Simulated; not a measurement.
Write a Python script for the program through its Python package that makes energies of removing a hydrogen of CH₃FSiZn, SMILES F[SiH]1[CH2][Zn]1. Use (for the species named): Hartree-Fock, cc-pVDZ basis, multiplicity 1.

| atom | x (Å) | y (Å) | z (Å) |
| --- | --- | --- | --- |
| F | 0.9331 | -1.7865 | -1.2769 |
| Si | 0.1238 | -0.9555 | -0.0060 |
| C | 0.3467 | 0.8912 | -0.1851 |
| Zn | 0.0992 | 0.3967 | 2.0876 |
| H | -1.3098 | -1.2600 | -0.0434 |
| H | 0.0962 | 1.2264 | -1.1961 |
| H | -0.2280 | 1.4197 | 0.5741 |

Script `ch3fsizn.py`:
```python
import dft as az


def energy_of(molecule, charge=0, unpaired=0):
    calc = (
        molecule.calculation()
        .basis(gaussian="cc-pVDZ")
        .functional("hf")
    )
    if charge:
        calc = calc.charge(charge)
    if unpaired:
        calc = calc.spin("collinear", total=unpaired)
    return calc.run(threads=1, backend="cpu").report["free_energy_ev"]

def without(molecule, index):
    rest = az.Crystal.molecule()
    for i, site in enumerate(molecule.cartesian_sites):
        if i != index:
            rest = rest.atom(site.symbol, site.position_ang)
    return rest

molecule = (
    az.Crystal.molecule()
    .atom("F", (0.9331, -1.7865, -1.2769))
    .atom("Si", (0.1238, -0.9555, -0.006))
    .atom("C", (0.3467, 0.8912, -0.1851))
    .atom("Zn", (0.0992, 0.3967, 2.0876))
    .atom("H", (-1.3098, -1.26, -0.0434))
    .atom("H", (0.0962, 1.2264, -1.1961))
    .atom("H", (-0.228, 1.4197, 0.5741))
)

whole = energy_of(molecule, 0)
hydrogen = energy_of(az.Crystal.molecule().atom("H", (0, 0, 0)), 0, 1)
print(f"E(molecule) = {whole:.5f} eV, E(H) = {hydrogen:.5f} eV")
for index in [4, 6]:
    radical = energy_of(without(molecule, index), 0, 1)
    print(f"H{index}: homolysis {(radical + hydrogen - whole):.3f} eV")
    anion = energy_of(without(molecule, index), -1)
    print(f"H{index}: loss of a proton {(anion - whole):.3f} eV")
```

`python ch3fsizn.py` gives:
```text
E(molecule) = -60020.15512 eV, E(H) = -13.58606 eV
H4: homolysis 0.837 eV
H4: loss of a proton 13.802 eV
H6: homolysis 1.531 eV
H6: loss of a proton 15.302 eV
```

Notes:
- Total energies depend on the basis set; only differences at equal settings carry meaning.
- The geometry is a force-field or estimated start, not a minimum of this method, and the basis set is short of its limit. All parts are taken at fixed geometry, without zero-point energy.
- The expectation value of S² is noticeably off S(S+1) in at least one run, so that state is spin-contaminated.
- Hartree-Fock leaves correlation out, so bond, atomisation and ionisation energies come out well too low.
- Anions want diffuse functions, which this basis lacks.
- The whole script took 59 s on 1 thread of Arm Neoverse V1, on a shared host, peak memory 0.41 GiB.
